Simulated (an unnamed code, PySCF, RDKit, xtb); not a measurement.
# C2H9AlOSi: ranking a sample of isomers, part 2 of 2

Which of a sample of isomers of C2H9AlOSi is the most stable in the gas at 298.15 K, and what are its properties? The sample is small against all isomers, and the most stable one of this formula need not be in it. One structure proposed beforehand is put among the starts (marked given), to see whether the search confirms or beats it.

xtb, the unnamed code and PySCF; isolated molecules. Earlier steps stand in the parts before.

## (11) c854c at CCSD(T)/def2-SVP

File input.yaml:

```yaml
crystal:
  periodic: [false, false, false]
  atoms:
    - {symbol: C, position_ang: [-0.845669, -0.059138, 1.771315]}
    - {symbol: C, position_ang: [0.317780, 0.945177, 1.855834]}
    - {symbol: Al, position_ang: [0.687486, -1.717817, -0.046043]}
    - {symbol: O, position_ang: [-0.659152, -0.990531, 0.744136]}
    - {symbol: Si, position_ang: [0.913047, 1.460170, 0.139632]}
    - {symbol: H, position_ang: [1.983999, -2.082602, 0.791014]}
    - {symbol: H, position_ang: [0.410950, -2.236888, -1.509114]}
    - {symbol: H, position_ang: [-0.967968, -0.571060, 2.745157]}
    - {symbol: H, position_ang: [-1.786251, 0.491865, 1.583284]}
    - {symbol: H, position_ang: [1.182514, 0.501411, 2.381180]}
    - {symbol: H, position_ang: [0.028008, 1.841115, 2.431466]}
    - {symbol: H, position_ang: [1.452413, 0.240423, -0.584483]}
    - {symbol: H, position_ang: [-0.174181, 2.005420, -0.716445]}
    - {symbol: H, position_ang: [2.055758, 2.412429, 0.210183]}
basis:
  gaussian: {orbitals: def2-SVP}
correlation: {method: ccsd_t, frozen_orbitals: {O: 1, C: 1, H: 0, Si: 5, Al: 5}}
```

On the command line:

```bash
dft run input.yaml --threads 2 --pin off --max-ram 4350MiB --events-out events.jsonl --progress --plain --runs-dir runs
```

Output, shortened:

```text
Warning: RAYON_NUM_THREADS=2 ignored (pool sized by the plan → 2); use --threads N
Functional definition: HF
  name "HF"
[...]
1212 factors; integrals over basis functions are off by at most 1.1e-3 eV
[...]
mean field -18678.74623129 eV, -686.4312630908 hartree, gradient 2.0e-6 eV, S^2 0.000000; 0 other end points of the search recorded, 0 dependent functions left out
13 core orbitals not correlated: weight in the atoms' cores, before any rotation towards them, 1.000 or more for the frozen orbitals, at most 0.000 for the correlated occupied ones
reference -18678.74623129 eV, -686.4312630908 hartree; 15, 15 occupied and 95, 95 virtual orbitals, 1212 factors
second order -17.45606961 eV of doubles, -0.00000000 eV of singles
cycle   1  -18.56468443 eV  change    -1.1e0 eV  update   1.1e-1
[...]
cycle  10  -19.25716303 eV  change    1.4e-6 eV  update   1.0e-5
perturbative correction -0.51635554 eV, -0.0189757162 hartree
Total energy: -18698.51974986 eV, -687.1579264955 hartree
```

It took 9.6 s on 2 threads of Intel Xeon Platinum 8488C (Sapphire Rapids), shared host; peak memory 0.68 GiB.

## (12) The ranking

Energies in kcal/mol from c657; G adds the thermal terms to the CCSD(T)/def2-SVP + MP2/def2-TZVPP - MP2/def2-SVP energy. The columns left of the relaxed level are at the tight-binding geometries.

| label | SMILES | spin | GFN2-xTB | HF/STO-3G | r2SCAN-D4/def2-SVP | B3LYP-D3(BJ)/def2-SVP | HF/def2-SVP | MP2/def2-SVP | CCSD(T)/def2-SVP + MP2/def2-TZVPP - MP2/def2-SVP | G | share at equilibrium | T1 |
| --- | --- | --- | --- | --- | --- | --- | --- | --- | --- | --- | --- | --- |
| c657 | [CH3][CH2][SiH2][O][AlH2] ‡ | singlet | 0.0 | 0.0 | 0.0 | 0.0 | 0.0 | 0.0 | 0.0 | 0.0 | 100.0 % | 0.011 |
| c854c | [AlH2][O]CC[SiH3] | singlet | 33.5 | 30.6 | 41.3 | 39.2 | 46.7 | 43.6 | 45.2 | 43.1 | < 0.1 % | 0.012 |
| c854a | [AlH2][O]CC[SiH3] | singlet | 34.6 | 29.9 | 42.5 | 42.5 | 45.8 | 46.1 | 48.7 | 46.0 | < 0.1 % | 0.012 |

‡ marks the bonded skeleton alone, with all bonds drawn single: no Lewis structure was assigned that passes a check against the bond lengths.

Lowest found: c657, `[CH3][CH2][SiH2][O][AlH2]` ‡, a singlet. Bond lengths: C1–C2 1.535 Å, Al3–O4 1.699 Å, C2–Si5 1.883 Å, O4–Si5 1.656 Å, Al3–H6 1.579 Å, Al3–H7 1.579 Å, Si5–H8 1.495 Å, Si5–H9 1.495 Å, C2–H10 1.105 Å, C2–H11 1.105 Å, C1–H12 1.102 Å, C1–H13 1.103 Å, C1–H14 1.103 Å. Some angles: C1–C2–Si5 113.6°, Al3–O4–Si5 179.3°, C2–Si5–O4 110.4°, C1–C2–H10 110.5°, C1–C2–H11 110.5°, Si5–C2–H10 108.0°, Si5–C2–H11 107.9°, C2–C1–H12 111.8°, C2–C1–H13 111.5°, C2–C1–H14 111.6°.

```xyz
14

C     0.7547   -2.3429    0.1707
C    -0.1735   -1.1388   -0.0391
Al   -1.4616    3.0482   -0.3301
O    -0.3786    1.7618   -0.0868
Si    0.6922    0.5221    0.1558
H    -2.2225    3.6323    0.9247
H    -1.6605    3.5896   -1.8005
H     1.8101    0.6246   -0.8321
H     1.2771    0.6252    1.5283
H    -0.6271   -1.1703   -1.0461
H    -1.0155   -1.1696    0.6755
H     0.2190   -3.2983    0.0504
H     1.1978   -2.3415    1.1804
H     1.5883   -2.3424   -0.5511
```

‡ marks the bonded skeleton alone, with all bonds drawn single: no Lewis structure was assigned that passes a check against the bond lengths.

## (13) Density, orbitals and dipole (PBE0/def2-SVPD)

File input.yaml:

```yaml
crystal:
  periodic: [false, false, false]
  atoms:
    - {symbol: C, position_ang: [0.754743, -2.342901, 0.170709]}
    - {symbol: C, position_ang: [-0.173547, -1.138803, -0.039132]}
    - {symbol: Al, position_ang: [-1.461646, 3.048172, -0.330126]}
    - {symbol: O, position_ang: [-0.378624, 1.761787, -0.086834]}
    - {symbol: Si, position_ang: [0.692237, 0.522068, 0.155844]}
    - {symbol: H, position_ang: [-2.222516, 3.632321, 0.924702]}
    - {symbol: H, position_ang: [-1.660457, 3.589615, -1.800523]}
    - {symbol: H, position_ang: [1.810131, 0.624572, -0.832129]}
    - {symbol: H, position_ang: [1.277137, 0.625179, 1.528290]}
    - {symbol: H, position_ang: [-0.627064, -1.170268, -1.046060]}
    - {symbol: H, position_ang: [-1.015508, -1.169635, 0.675531]}
    - {symbol: H, position_ang: [0.218997, -3.298287, 0.050370]}
    - {symbol: H, position_ang: [1.197796, -2.341453, 1.180404]}
    - {symbol: H, position_ang: [1.588309, -2.342358, -0.551056]}
basis:
  gaussian:
    orbitals: def2-SVPD
magnetization:
  spin_polarized: false
hamiltonian:
  xc: pbe0
output: {forces: true, orbitals: {seedname: orbitals}}
```

On the command line:

```bash
dft run input.yaml --threads 2 --pin off --max-ram 4350MiB --events-out events.jsonl --progress --plain --runs-dir runs
```

Output, shortened:

```text
Warning: RAYON_NUM_THREADS=2 ignored (pool sized by the plan → 2); use --threads N
Functional definition: PBE0
  name "PBE0"
[...]
1589 factors; their error is unknown
[...]
mean field -18725.91563042 eV, -688.1647065366 hartree, gradient 1.0e-5 eV, S^2 0.000000; 0 other end points of the search recorded, 0 dependent functions left out
[...]
reference -18725.91567836 eV, -688.1647082983 hartree; 28, 28 occupied and 155, 155 virtual orbitals, 1589 factors
Total energy: -18725.91567836 eV, -688.1647082983 hartree
Atom 0 at     0.754743    -2.342901     0.170709 Å, force    -0.029703     0.088382    -0.005545 eV/Å
Atom 1 at    -0.173547    -1.138803    -0.039132 Å, force     0.061395    -0.090881     0.013361 eV/Å
Atom 2 at    -1.461646     3.048172    -0.330126 Å, force     0.004653     0.008393     0.001242 eV/Å
Atom 3 at    -0.378624     1.761787    -0.086834 Å, force     0.082186    -0.050215     0.018341 eV/Å
Atom 4 at     0.692237     0.522068     0.155844 Å, force    -0.138433    -0.106512    -0.032043 eV/Å
Atom 5 at    -2.222516     3.632321     0.924702 Å, force    -0.020483     0.014778     0.042721 eV/Å
Atom 6 at    -1.660457     3.589615    -1.800523 Å, force    -0.001842     0.013326    -0.047735 eV/Å
Atom 7 at     1.810131     0.624572    -0.832129 Å, force     0.022784     0.023858    -0.031570 eV/Å
Atom 8 at     1.277137     0.625179     1.528290 Å, force     0.006735     0.023579     0.038347 eV/Å
Atom 9 at    -0.627064    -1.170268    -1.046060 Å, force     0.033165    -0.007072     0.059809 eV/Å
Atom 10 at    -1.015508    -1.169635     0.675531 Å, force     0.055594    -0.008374    -0.039612 eV/Å
Atom 11 at     0.218997    -3.298287     0.050370 Å, force     0.023546     0.083265     0.005272 eV/Å
Atom 12 at     1.197796    -2.341453     1.180404 Å, force    -0.036517     0.003305    -0.069138 eV/Å
Atom 13 at     1.588309    -2.342358    -0.551056 Å, force    -0.063080     0.004167     0.046550 eV/Å
Dipole moment:    -0.101014    -0.097465    -0.022718 e Å
```

Run time: 4.8 s. Hardware: 2 threads of Intel Xeon Platinum 8488C (Sapphire Rapids), shared host; peak memory 0.52 GiB.

## (14) Electronic excitations (TD-CAM-B3LYP/def2-SVPD)

An in-house driver calls PySCF's response routines at TD-CAM-B3LYP/def2-SVPD; it has no typed input.

Output:

```text
coarse grid: 12088 points
cycle   1  E = -688.2866740567  dE =  6.989e-02  |g| = 8.083e-01  |ddm| = 5.244e+00
cycle   2  E = -688.1178588704  dE =  1.688e-01  |g| = 1.247e+00  |ddm| = 2.142e+00
cycle   3  E = -688.4169405102  dE = -2.991e-01  |g| = 7.738e-02  |ddm| = 1.067e+00
cycle   4  E = -688.4180553713  dE = -1.115e-03  |g| = 4.201e-02  |ddm| = 1.762e-01
cycle   5  E = -688.4185156920  dE = -4.603e-04  |g| = 4.101e-03  |ddm| = 6.032e-02
cycle   6  E = -688.4185210698  dE = -5.378e-06  |g| = 9.539e-04  |ddm| = 1.564e-02
final grid: 105792 points
cycle   7  E = -688.5237627975  dE = -1.693e-05  |g| = 2.580e-03  |ddm| = 4.841e-02
cycle   8  E = -688.5237628495  dE = -5.198e-08  |g| = 2.651e-03  |ddm| = 8.096e-03
cycle   9  E = -688.5237645277  dE = -1.678e-06  |g| = 3.462e-04  |ddm| = 3.025e-03
cycle  10  E = -688.5237645469  dE = -1.914e-08  |g| = 1.700e-04  |ddm| = 5.961e-04
cycle  11  E = -688.5237645526  dE = -5.761e-09  |g| = 2.391e-05  |ddm| = 2.112e-04
cycle  12  E = -688.5237645528  dE = -1.738e-10  |g| = 4.644e-06  |ddm| = 7.770e-05
converged SCF energy = -688.5237645528

Static polarisability (au): isotropic 81.658, principal 74.501 75.352 95.120

Singlet excitations
state   eV       nm        f      main configurations
  1   5.6410    219.8   0.00010   H->L 0.86, H-2->L 0.11
  2   6.9276    179.0   0.09384   H-1->L 0.87
  3   7.0484    175.9   0.00024   H-2->L 0.51, H->L+1 0.21
  4   7.0825    175.1   0.00158   H->L+1 0.48, H-2->L 0.21, H->L+2 0.12
  5   7.3085    169.6   0.00472   H-1->L+1 0.68, H-1->L+2 0.16
  6   7.7710    159.5   0.01575   H-1->L+3 0.43, H-1->L+2 0.36, H-1->L+1 0.09
  7   7.8827    157.3   0.02949   H-2->L+1 0.32, H-2->L+2 0.19, H->L+2 0.13
  8   7.9949    155.1   0.12850   H->L+2 0.48, H-2->L+1 0.15, H->L+1 0.14

Triplet excitations (Tamm-Dancoff, eV): 5.2074 6.5032 6.5906
```

The roots found:

| excited state | energy (eV) | strength |
| --- | --- | --- |
| 1 | 5.641 | 0.0001 |
| 2 | 6.928 | 0.0938 |
| 3 | 7.048 | 0.0002 |
| 4 | 7.082 | 0.0016 |
| 5 | 7.309 | 0.0047 |
| 6 | 7.771 | 0.0158 |
| 7 | 7.883 | 0.0295 |
| 8 | 7.995 | 0.1285 |

## (15) NMR shieldings (GIAO PBE0/pcSseg-1)

An in-house driver calls PySCF's response routines at GIAO PBE0/pcSseg-1; it has no typed input.

Output:

```text
coarse grid: 12088 points
cycle   1  E = -688.2234764420  dE =  7.405e-02  |g| = 8.536e-01  |ddm| = 3.225e+00
cycle   2  E = -687.8549462604  dE =  3.685e-01  |g| = 1.582e+00  |ddm| = 1.730e+00
cycle   3  E = -688.3569676175  dE = -5.020e-01  |g| = 1.529e-01  |ddm| = 1.316e+00
cycle   4  E = -688.3612424250  dE = -4.275e-03  |g| = 7.088e-02  |ddm| = 1.749e-01
cycle   5  E = -688.3624912866  dE = -1.249e-03  |g| = 9.050e-03  |ddm| = 6.087e-02
cycle   6  E = -688.3625113919  dE = -2.011e-05  |g| = 2.138e-03  |ddm| = 1.190e-02
cycle   7  E = -688.3625123842  dE = -9.923e-07  |g| = 7.114e-04  |ddm| = 2.482e-03
final grid: 105792 points
cycle   8  E = -688.4013299328  dE = -1.132e-05  |g| = 8.884e-03  |ddm| = 1.568e-02
cycle   9  E = -688.4013072313  dE =  2.270e-05  |g| = 1.404e-02  |ddm| = 1.495e-02
cycle  10  E = -688.4013456873  dE = -3.846e-05  |g| = 1.298e-03  |ddm| = 9.564e-03
cycle  11  E = -688.4013460398  dE = -3.526e-07  |g| = 1.425e-04  |ddm| = 9.551e-04
cycle  12  E = -688.4013460444  dE = -4.602e-09  |g| = 3.444e-05  |ddm| = 1.532e-04
cycle  13  E = -688.4013460446  dE = -2.133e-10  |g| = 1.432e-05  |ddm| = 3.534e-05
converged SCF energy = -688.4013460446

GIAO shielding tensors (ppm)
atom      isotropic    diamagn.    paramagn.     s11        s22        s33       span
  0 C      178.090     244.790     -66.701    171.472    174.903    187.894     16.422
  1 C      173.374     254.996     -81.622    161.562    169.856    188.703     27.142
  2 Al     386.108     794.008    -407.900    315.051    378.550    464.722    149.672
  3 O      248.287     395.446    -147.159    182.622    220.406    341.832    159.210
  4 Si     367.269     879.063    -511.794    317.944    354.821    429.041    111.097
  5 H       26.698      28.170      -1.472     23.472     24.727     31.895      8.422
  6 H       26.699      28.192      -1.493     23.470     24.739     31.889      8.418
  7 H       26.240      29.389      -3.149     22.711     25.612     30.398      7.687
  8 H       26.236      29.389      -3.152     22.708     25.608     30.393      7.685
  9 H       30.408      32.560      -2.152     25.904     29.396     35.924     10.021
 10 H       30.415      32.564      -2.149     25.913     29.403     35.928     10.015
 11 H       29.991      27.317       2.674     25.165     27.499     37.310     12.145
 12 H       30.473      28.650       1.822     25.905     28.590     36.922     11.017
 13 H       30.472      28.650       1.823     25.904     28.590     36.923     11.018
```

Isotropic shieldings (absolute, not shifts):

| atoms | shielding (ppm) |
| --- | --- |
| C1 | 178.1 |
| C2 | 173.4 |
| Al3 | 386.1 |
| O4 | 248.3 |
| Si5 | 367.3 |
| H6 | 26.70 |
| H7 | 26.70 |
| H8 | 26.24 |
| H9 | 26.24 |
| H10 | 30.41 |
| H11 | 30.41 |
| H12 | 29.99 |
| H13 | 30.47 |
| H14 | 30.47 |

## (16) The cation at the same geometry (PBE0/def2-SVPD)

Edit input.yaml of step 13 so:

```diff
@@ -20,6 +20,7 @@
     orbitals: def2-SVPD
+total_charge: 1
 magnetization:
-  spin_polarized: false
+  spin_polarized: true
+  initial_magnetization: 1
 hamiltonian:
   xc: pbe0
-output: {forces: true, orbitals: {seedname: orbitals}}
```

On the command line:

```bash
dft run input.yaml --threads 2 --pin off --max-ram 4350MiB --events-out events.jsonl --progress --plain --runs-dir runs
```

Output:

```text
Warning: RAYON_NUM_THREADS=2 ignored (pool sized by the plan → 2); use --threads N
Functional definition: PBE0
  name "PBE0"
  parameter a = 0.25
  parameter kappa = 0.804
  parameter beta = 0.06672455060314922
  exchange = (1 - a)*pbe_x(kappa = kappa, mu = beta*pi^2/3) + a*exact_x
  correlation = pbe_c(beta = beta)
1589 factors; their error is unknown
mean field evaluation 1: about -18695.3962 eV, gradient 6.7e1 eV
mean field evaluation 2: about -18548.0050 eV, gradient 1.5e2 eV
mean field evaluation 4: about -18713.1787 eV, gradient 1.8e1 eV
mean field evaluation 8: about -18715.9485 eV, gradient 1.0e0 eV
mean field evaluation 16: about -18716.0011 eV, gradient 1.0e-1 eV
mean field evaluation 32: about -18716.1097 eV, gradient 3.4e-5 eV
mean field -18716.10965111 eV, -687.8043434435 hartree, gradient 1.3e-5 eV, S^2 0.757720; 3 other end points of the search recorded, 0 dependent functions left out
reference -18716.10969776 eV, -687.8043451578 hartree; 28, 27 occupied and 155, 156 virtual orbitals, 1589 factors
Total energy: -18716.10969776 eV, -687.8043451578 hartree
```

It took 16 s on 2 threads of Intel Xeon Platinum 8488C (Sapphire Rapids), shared host; peak memory 0.67 GiB.

Difference from the parent: 9.81 eV.

## (17) The anion at the same geometry (PBE0/def2-SVPD)

Edit input.yaml of step 16 so:

```diff
@@ -20,3 +20,5 @@
     orbitals: def2-SVPD
-total_charge: 1
+hamiltonian:
+  xc: {name: PBE0}
+total_charge: -1
 magnetization:
@@ -24,3 +26,3 @@
   initial_magnetization: 1
-hamiltonian:
-  xc: pbe0
+scf:
+  lower_state_search: off
```

On the command line:

```bash
dft run input.yaml --threads 2 --pin off --max-ram 4350MiB --events-out events.jsonl --progress --plain --runs-dir runs
```

Output, shortened:

```text
Warning: RAYON_NUM_THREADS=2 ignored (pool sized by the plan → 2); use --threads N
Functional definition: PBE0
  name "PBE0"
[...]
1589 factors; their error is unknown
[...]
mean field -18725.51521450 eV, -688.1499915227 hartree, gradient 8.4e-6 eV, S^2 0.755789; 0 other end points of the search recorded, 0 dependent functions left out
reference -18725.51526840 eV, -688.1499935036 hartree; 29, 28 occupied and 154, 155 virtual orbitals, 1589 factors
Total energy: -18725.51526840 eV, -688.1499935036 hartree
Checks for a lower state left out: stability, starts, cluster_reference, orbital_swaps, neighbouring_geometries, increment
```

Wall time 5.4 s (2 threads of Intel Xeon Platinum 8488C (Sapphire Rapids), shared host); peak memory 0.58 GiB.

Parent less the species with the added electron: -0.40 eV. The extra electron isn't bound at this geometry, so the number measures the basis, not the molecule.

## (18) The triplet at the same geometry (PBE0/def2-SVPD)

Edit input.yaml of step 17 so:

```diff
@@ -20,9 +20,6 @@
     orbitals: def2-SVPD
-hamiltonian:
-  xc: {name: PBE0}
-total_charge: -1
 magnetization:
   spin_polarized: true
-  initial_magnetization: 1
-scf:
-  lower_state_search: off
+  initial_magnetization: 2
+hamiltonian:
+  xc: pbe0
```

On the command line:

```bash
dft run input.yaml --threads 2 --pin off --max-ram 4350MiB --events-out events.jsonl --progress --plain --runs-dir runs
```

Output:

```text
Warning: RAYON_NUM_THREADS=2 ignored (pool sized by the plan → 2); use --threads N
Functional definition: PBE0
  name "PBE0"
  parameter a = 0.25
  parameter kappa = 0.804
  parameter beta = 0.06672455060314922
  exchange = (1 - a)*pbe_x(kappa = kappa, mu = beta*pi^2/3) + a*exact_x
  correlation = pbe_c(beta = beta)
1589 factors; their error is unknown
mean field evaluation 1: about -18705.0893 eV, gradient 5.3e1 eV
mean field evaluation 2: about -18602.9557 eV, gradient 1.3e2 eV
mean field evaluation 4: about -18719.0504 eV, gradient 1.9e1 eV
mean field evaluation 8: about -18720.7056 eV, gradient 2.2e-1 eV
mean field evaluation 16: about -18720.8158 eV, gradient 1.4e-3 eV
mean field evaluation 32: about -18720.6734 eV, gradient 1.0e0 eV
mean field -18720.81583831 eV, -687.9772926332 hartree, gradient 9.9e-6 eV, S^2 2.007099; 3 other end points of the search recorded, 0 dependent functions left out
reference -18720.81588789 eV, -687.9772944553 hartree; 29, 27 occupied and 154, 156 virtual orbitals, 1589 factors
Total energy: -18720.81588789 eV, -687.9772944553 hartree
```

Run time: 11 s. Hardware: 2 threads of Intel Xeon Platinum 8488C (Sapphire Rapids), shared host; peak memory 0.66 GiB.

It lies 5.10 eV above the singlet.

## (19) Results

The summary covers parts 1 to 2.

```
                                           quantity                                                                   value
                             lowest structure found                                    [CH3][CH2][SiH2][O][AlH2] ‡, singlet
                                      next finalist                   [AlH2][O]CC[SiH3], singlet, 43.1 kcal/mol higher in G
          share at equilibrium, among the finalists                                                                 100.0 %
                                             funnel  15 starts, 6 minima at GFN2-xTB, 6 screening runs, 3 relaxed, 3 ranked
                     dipole moment (PBE0/def2-SVPD)                                                                  0.68 D
                       HOMO energy (PBE0/def2-SVPD)                                                                -8.05 eV
                       LUMO energy (PBE0/def2-SVPD)                                                                -1.08 eV
                     HOMO–LUMO gap (PBE0/def2-SVPD)                                                                 6.96 eV
         lowest excitation (TD-CAM-B3LYP/def2-SVPD)                                                     5.64 eV (f = 0.000)
       strongest of the states computed, same level                                                     7.99 eV (f = 0.129)
lowest triplet excitation, same level, Tamm-Dancoff                                                                 5.21 eV
                         vertical ionisation energy                                                                 9.81 eV
                         vertical electron affinity                      -0.40 eV (unbound: the value depends on the basis)
                      vertical triplet less singlet                                                                +5.10 eV
```

The lowest structure found is `[CH3][CH2][SiH2][O][AlH2]` ‡. Among the finalists first place is clear (43.1 kcal/mol); structures outside the list aren't covered. GFN2-xTB, HF/STO-3G, r2SCAN-D4/def2-SVP, B3LYP-D3(BJ)/def2-SVP, HF/def2-SVP and MP2/def2-SVP already put its bonding pattern lowest among the structures in one piece. The search beats the structure proposed beforehand. Lowest found is not proven lowest: the search is finite, and each finalist counts with one conformer. Only 1 drawn pattern was tried, so whole families of isomers are missing, and the result ranks this sample alone. The lowest isomer need not be the one that is made and kept in a bottle, which depends on barriers.

‡ marks the bonded skeleton alone, with all bonds drawn single: no Lewis structure was assigned that passes a check against the bond lengths.
